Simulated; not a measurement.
# NbAs: magnetic order and moments, part 2 of 2

This session on NbAs sets out to find which magnetic order is lowest, then compute exchange couplings.

DFT PBE, scalar-relativistic, plane waves, PAW. The steps go on from the part before.

### Step 6. Magnetic force theorem (large parallel starting moments)

Contents of input.yaml:

```yaml
crystal:
  lattice:
    - [0.0, 2.9067815011, 2.9067815011]
    - [2.9067815011, 0.0, 2.9067815011]
    - [2.9067815011, 2.9067815011, 0.0]
  atoms:
    - { symbol: Nb, position: [0.0, 0.0, 0.0], spin: 2.5 }
    - { symbol: As, position: [0.25, 0.25, 0.25] }
basis:
  ecutwfc: 420
kpoints:
  mp_grid: { grid: [12, 12, 12] }
hamiltonian:
  xc: pbe
scf:
  occupations: { method: fermi_dirac, width: 0.05 }
output:
  forces: true
  stress: true
  eigenvalues: true
  populations: true
  eigenstates:
    nscf_kmesh: { grid: [14, 14, 14] }
    top_band: c28
    exchange_couplings: { magnetic: [{ species: Nb }] }
magnetization:
  spin_polarized: true
```

Launch:

```
> dft run input.yaml --threads 1 --pin off --max-ram 2560MiB --backend cpu --events-out ev --progress --plain --runs-dir out
```

Standard output:

```text
Warning: RAYON_NUM_THREADS=1 ignored (pool sized by the plan → 1); use --threads N
Engine: dft, x86_64-unknown-linux-gnu
Pseudopotentials: kind: paw
Pseudopotential: Nb, paw, valence charge 13, recommended cutoff 420 eV (normal), Nb.paw
Pseudopotential: As, paw, valence charge 15, recommended cutoff 420 eV (normal), As.paw
Functional definition: PBE
  parameter kappa = 0.804
  parameter beta = 0.06672455060314922
  exchange = pbe_x(kappa = kappa, mu = beta*pi^2/3)
  correlation = pbe_c(beta = beta)
Crystal: 2 atoms, lattice volume = 49.121 Å³
Basis set: ecut = 420 eV, 941 PW (Γ), exchange–correlation on 60×60×60 points (8 copies of the dense FFT grid, shifted against one another)
Bands: 20, of which v1, the nominal top of the filled ones, is band 14 counted from 1 (13 counted from 0)
Symmetry: 24 space group operations
Space group: F-43m (ITA 216), of the structure as read, at distance tolerance 3.7e-5 Å
Magnetic group: BNS 216.74 (UNI 1576), of the structure as read, at distance tolerance 3.7e-5 Å
k-points: 72 of 1728 (time reversal used)
Non-local potential: Nb, projectors of the file, l = 0: 3, l = 1: 2, l = 2: 2, l = 3: 1
Non-local potential: As, projectors of the file, l = 0: 2, l = 1: 2, l = 2: 3, l = 3: 1
PAW form: soft (Blöchl's): semilocal exchange-correlation on the pseudo side does not see the compensation charge
PAW one-centre angular grid: Nb, 590 points (default); XC on 64 Gauss nodes
PAW one-centre angular grid: As, 590 points (default); XC on 64 Gauss nodes
Initial density: superposition of atomic densities (chi_scale 0.1, normalization cell)
Starting moments: Σ|m| = 2.5 μB on 1 of 2 sites
Initial wavefunctions: pseudopotential atomic-orbital guess
Functional: x = pbe(κ = 0.804, μ = 0.2195149727645171), c = pbe(β = 0.06672455060314922)
SCF iter   1: F=—  HF=-9408.528472 eV  |F-HF|=—  |Δ(HF+E_count)|=         —  Δρ=5.17e-2 (↑5.17e-2 ↓2.61e-2)  dr2=2.89e0  dr2_m=3.69e-1  M=0.992 μB ∫|m|=1.076 μB  β_m=0.30  ethr=3.10e-3  ⟨swp⟩=6.0  Hψ=14195  notcnv=0
Mixer restart at iter 1: flushing history
preconditioner: auto → Kerker (q_TF=auto, 2.484 Å⁻¹)  [metal: Δε(μ)=0.017 eV  Ē_g=8.330 eV  σ=0.050 eV  W_gap=0.08  n_scr=14 (ndim 8)  ℏωp=16.8 eV  f_vac=0.000  D(μ)=2.74/eV (n_scr^D=26)]
spin=Collinear: Kerker preconditioning applied to the charge; magnetization (m = ρ↑ − ρ↓) channel mixes plain (no charge-response kernel on spin).
SCF iter   2: F=—  HF=-9408.242195 eV  |F-HF|=—  |Δ(HF+E_count)|=   2.86e-1  Δρ=3.78e-2 (↑3.78e-2 ↓2.00e-2)  dr2=1.49e0  dr2_m=2.04e-1  M=0.893 μB ∫|m|=0.977 μB  β_m=0.65  ethr=3.10e-3  ⟨swp⟩=2.0  Hψ=4737  notcnv=0  defer=76
SCF iter   3: F=—  HF=-9407.804837 eV  |F-HF|=—  |Δ(HF+E_count)|=   4.37e-1  Δρ=5.46e-3 (↑4.92e-3 ↓5.46e-3)  dr2=1.89e-2  dr2_m=4.83e-3  M=0.585 μB ∫|m|=0.656 μB  β_m=0.65  ethr=3.10e-3  ⟨swp⟩=3.1  Hψ=5103  notcnv=0  defer=76
SCF iter   4: F=—  HF=-9407.827097 eV  |F-HF|=—  |Δ(HF+E_count)|=   2.23e-2  Δρ=3.92e-3 (↑2.31e-3 ↓3.92e-3)  dr2=9.33e-3  dr2_m=2.39e-3  M=0.525 μB ∫|m|=0.588 μB  β_m=0.79  ethr=6.74e-5  ⟨swp⟩=2.2  Hψ=6500  notcnv=0  defer=64
SCF iter   5: F=—  HF=-9407.839322 eV  |F-HF|=—  |Δ(HF+E_count)|=   1.22e-2  Δρ=2.13e-3 (↑1.72e-3 ↓2.13e-3)  dr2=8.74e-4  dr2_m=1.44e-3  M=0.450 μB ∫|m|=0.502 μB  β_m=0.89  ethr=3.33e-5  ⟨swp⟩=2.0  Hψ=4597  notcnv=0  defer=64
SCF iter   6: F=—  HF=-9407.841586 eV  |F-HF|=—  |Δ(HF+E_count)|=   2.26e-3  Δρ=1.35e-3 (↑1.34e-3 ↓1.35e-3)  dr2=6.27e-5  dr2_m=7.89e-4  M=0.356 μB ∫|m|=0.395 μB  β_m=0.95  ethr=3.12e-6  ⟨swp⟩=2.0  Hψ=4942  notcnv=0  defer=64
SCF iter   7: F=—  HF=-9407.842718 eV  |F-HF|=—  |Δ(HF+E_count)|=   1.13e-3  Δρ=5.17e-4 (↑4.10e-4 ↓5.17e-4)  dr2=5.67e-5  dr2_m=8.85e-5  M=0.200 μB ∫|m|=0.220 μB  β_m=0.97  ethr=2.24e-7  ⟨swp⟩=3.0  Hψ=6662  notcnv=0  defer=64
SCF iter   8: F=—  HF=-9407.842898 eV  |F-HF|=—  |Δ(HF+E_count)|=   1.80e-4  Δρ=2.36e-4 (↑2.25e-4 ↓2.36e-4)  dr2=1.30e-5  dr2_m=2.19e-5  M=0.126 μB ∫|m|=0.138 μB  β_m=0.99  ethr=2.03e-7  ⟨swp⟩=2.6  Hψ=5327  notcnv=0  defer=60
SCF iter   9: F=—  HF=-9407.842969 eV  |F-HF|=—  |Δ(HF+E_count)|=   7.15e-5  Δρ=1.03e-4 (↑1.03e-4 ↓8.41e-5)  dr2=1.58e-6  dr2_m=3.67e-6  M=0.063 μB ∫|m|=0.069 μB  β_m=0.99  ethr=4.64e-8  ⟨swp⟩=3.0  Hψ=5671  notcnv=0  defer=60
SCF iter  10: F=—  HF=-9407.842985 eV  |F-HF|=—  |Δ(HF+E_count)|=   1.64e-5  Δρ=4.90e-5 (↑4.79e-5 ↓4.90e-5)  dr2=1.73e-7  dr2_m=1.03e-6  M=0.033 μB ∫|m|=0.036 μB  β_m=1.00  ethr=5.64e-9  ⟨swp⟩=3.1  Hψ=6343  notcnv=0  defer=59
SCF iter  11: F=—  HF=-9407.842990 eV  |F-HF|=—  |Δ(HF+E_count)|=   4.45e-6  Δρ=2.69e-5 (↑2.09e-5 ↓2.69e-5)  dr2=1.30e-7  dr2_m=2.45e-7  M=0.014 μB ∫|m|=0.016 μB  β_m=1.00  ethr=6.19e-10  ⟨swp⟩=3.1  Hψ=7244  notcnv=0  defer=58
SCF iter  12: F=—  HF=-9407.842990 eV  |F-HF|=—  |Δ(HF+E_count)|=   6.03e-7  Δρ=1.34e-5 (↑9.27e-6 ↓1.34e-5)  dr2=4.01e-8  dr2_m=5.31e-8  M=-0.008 μB ∫|m|=0.009 μB  β_m=0.99  ethr=4.65e-10  ⟨swp⟩=3.5  Hψ=7282  notcnv=0  defer=58
SCF iter  13: F=—  HF=-9407.842991 eV  |F-HF|=—  |Δ(HF+E_count)|=   2.52e-7  Δρ=6.99e-6 (↑5.21e-6 ↓6.99e-6)  dr2=4.37e-9  dr2_m=1.63e-8  M=-0.004 μB ∫|m|=0.005 μB  β_m=0.96  ethr=1.43e-10  ⟨swp⟩=3.1  Hψ=5819  notcnv=0  defer=56
SCF iter  14: F=—  HF=-9407.842991 eV  |F-HF|=—  |Δ(HF+E_count)|=   7.27e-8  Δρ=3.14e-6 (↑2.56e-6 ↓3.14e-6)  dr2=6.34e-10  dr2_m=3.57e-9  M=-0.002 μB ∫|m|=0.002 μB  β_m=0.98  ethr=1.56e-11  ⟨swp⟩=3.0  Hψ=7136  notcnv=0  defer=56
SCF iter  15: F=—  HF=-9407.842991 eV  |F-HF|=—  |Δ(HF+E_count)|=   1.69e-8  Δρ=1.75e-7 (↑1.75e-7 ↓1.67e-7)  dr2=1.09e-10  dr2_m=1.18e-12  M=0.000 μB ∫|m|=0.000 μB  β_m=0.99  ethr=2.26e-12  ⟨swp⟩=3.7  Hψ=7478  notcnv=0  defer=56
SCF iter  16: F=-9407.842991 eV  HF=-9407.842991 eV  |F-HF|=0.00e0  |Δ(HF+E_count)|=  6.18e-11  Δρ=5.77e-8 (↑5.07e-8 ↓5.77e-8)  dr2=8.05e-12  dr2_m=7.82e-14  M=0.000 μB ∫|m|=0.000 μB  ethr=1.00e-12  ⟨swp⟩=3.2  Hψ=8036  notcnv=0
SCF 1 converged in 16 iterations: F = -9407.842991 eV  dr2 = 8.05e-12
WARN: the starting moments were not kept: the SCF closed with an absolute magnetisation of 2.7e-5 μB, where they sum to 2.5 μB in size (1 site). That is at most 0.1 of that sum. Measured as dr2_m measures the in/out step, that magnetisation stands 1.5e-10 eV from none, at or under the dr2_threshold of 1.0e-7 eV: it is no larger than a step whose dr2_m would equal this threshold. The system may hold no moment; this SCF shows only that its start led to no more than that. To try another start: raise the starting moments (crystal.atoms[].spin, magnetization.per_species, magnetization.initial_magnetization, or on a non-collinear deck that types none of these the spinor_matrix: blocks that start its atoms; where the total moment is fixed, keep their sum and leave initial_magnetization as it is; typed ones take the place of any that the run laid by itself, positive ones on a crystal's lanthanoids without a Hubbard term where scf.initial_density.shell_occupations: [] is typed) or, if the notice of its spin-set hold's release reads "site moments contracting" or "site moments show no strong build", lengthen the hold (scf.mixing.spin_hold: { on: { confirm: 4 } }). Each may lead to a state that holds a moment. A second SCF, from the converged charge density, with the starting moments and any scf.initial_density.shell_occupations laid on it anew, would have followed, and was not run: the deck does not ask for one (magnetization.retry_lost_moments is false, the default). To let it run, set magnetization.retry_lost_moments: true and run the deck again, where that key's refused combinations let it; where memory then withholds it, that run's warning says so.
NSCF: frozen V_eff on 104 k-points
SCF converged after 16 iterations
Magnetization: 0.0000 μB (14.0000 up, 14.0000 down)
Absolute magnetization: 0.0000 μB (∫|ρ↑−ρ↓|, with the PAW one-centre terms)
Spin contamination: 0.0000 ħ² per cell (⟨S²⟩ above its minimum at these occupations)
Per-site moments (μB) at R_I (Å): [(1.762159511692137e-5, 1.0384054820713466), (-7.139136286364381e-7, 1.0384054820713466)]
Free energy (F): -9407.842991 eV
Harris-Foulkes:  -9407.842991 eV  (|F-HF|=0.00e0)
Internal energy: -9407.820452 eV  (E = F + TS)
E sigma→0 (E₀):  -9407.831721 eV
Entropy (-TS):   -0.022539 eV (-11.269 meV/atom)
Fermi energy:    10.573338 eV
--- Per-component energies (eV) ---
  E_band       = -399.606635
  E_kinetic    = 495.650549
  E_local      = -2955.086631  (includes V_loc(G=0)·N_el)
  E_nonlocal   = -549.085094
  E_hartree    = 1387.514074
  E_xc         = -253.064489
  E_vxc        = -289.972049  (∫ρ·V_xc dr)
  E_paw        = -4909.231470  (= ΣΔE_a)
  E_vpaw       = 123.858418  (= ΣTr[D̂ρ^β])
  E_aug_tail   = 0.000015  (compensation charges beyond the density's cutoff)
  E_ewald      = -2624.517405
  E_smearing   = -0.022539  (= −TS)
  E_closure    = -0.000000  (closes the sum)
  Σ components = -9407.842991   (vs F -9407.842991, Δ=0.00e0)
--- Forces (eV/Å), atoms counted from 1 ---
  atom   1  Nb     0.00000000    -0.00000000     0.00000000
  atom   2  As    -0.00000000     0.00000000     0.00000000
  max |Σ_I F_I| component: 3.52e-16 eV/Å
--- Stress (GPa, compression-positive) ---
        0.055609      -0.000000      -0.000000
        0.000000       0.055609       0.000000
       -0.000000       0.000000       0.055609
  P = ⅓ Tr σ = 0.0556 GPa (0.556 kbar)
--- Band table (eV; the first three rows and the last of 144) ---
  k-point 0 ↑: bands = ["-44.8765", "-24.7278", "-24.7278", "-24.7278", "-24.6934", "-24.6934", "-20.9340", "-20.9340", "-20.9340", "-1.1745", "7.1307", "7.1307", "7.1307", "10.5918", "10.5918", "12.8097", "16.0635", "16.0635", "16.0635", "18.5673"]
  k-point 1 ↑: bands = ["-44.8763", "-24.7275", "-24.7275", "-24.7267", "-24.6934", "-24.6934", "-20.9397", "-20.9349", "-20.9349", "-1.1209", "7.0308", "7.1656", "7.1656", "10.5630", "10.5630", "13.0387", "15.7156", "16.0147", "16.0147", "18.2641"]
  k-point 2 ↑: bands = ["-44.8757", "-24.7267", "-24.7267", "-24.7234", "-24.6935", "-24.6935", "-20.9556", "-20.9376", "-20.9376", "-0.9722", "6.8035", "7.2572", "7.2572", "10.5128", "10.5128", "13.5066", "14.9561", "15.7793", "15.7793", "17.7167"]
  k-point 71 ↓: bands = ["-44.8724", "-24.7199", "-24.7194", "-24.7081", "-24.6944", "-24.6933", "-21.0103", "-20.9768", "-20.9681", "-0.0404", "6.7155", "7.2335", "8.5043", "9.4312", "10.5643", "11.3812", "12.2157", "13.4350", "18.3032", "18.9592"]
--- Löwdin populations: 2 sites ---
  site symbol       q [e]    m [muB]
     0     Nb     12.7103     0.0000
     1     As     15.1979    -0.0000
  spilling = 0.003278 (of n_electrons = 28.000000)
Error: eigenstates: the calculation of exchange couplings failed: output.eigenstates.exchange_couplings.magnetic names atoms without a moment: [0], counted from 0. Name the atoms whose moments the couplings are to be between. The table of eigenstates is unaffected
```

Wall time 59 s (1 thread of Intel Xeon Platinum 8259CL at 2.50GHz (Skylake/Cascade Lake), shared host); peak memory 0.52 GiB.

The program stopped on an error.

### Step 7. Summary of results

What follows sums up all 2 parts.

| quantity | value |
| --- | --- |
| magnetic state after relaxing | non-magnetic from all starts in the table |

What this shows: No start in the table after relaxing keeps a moment.
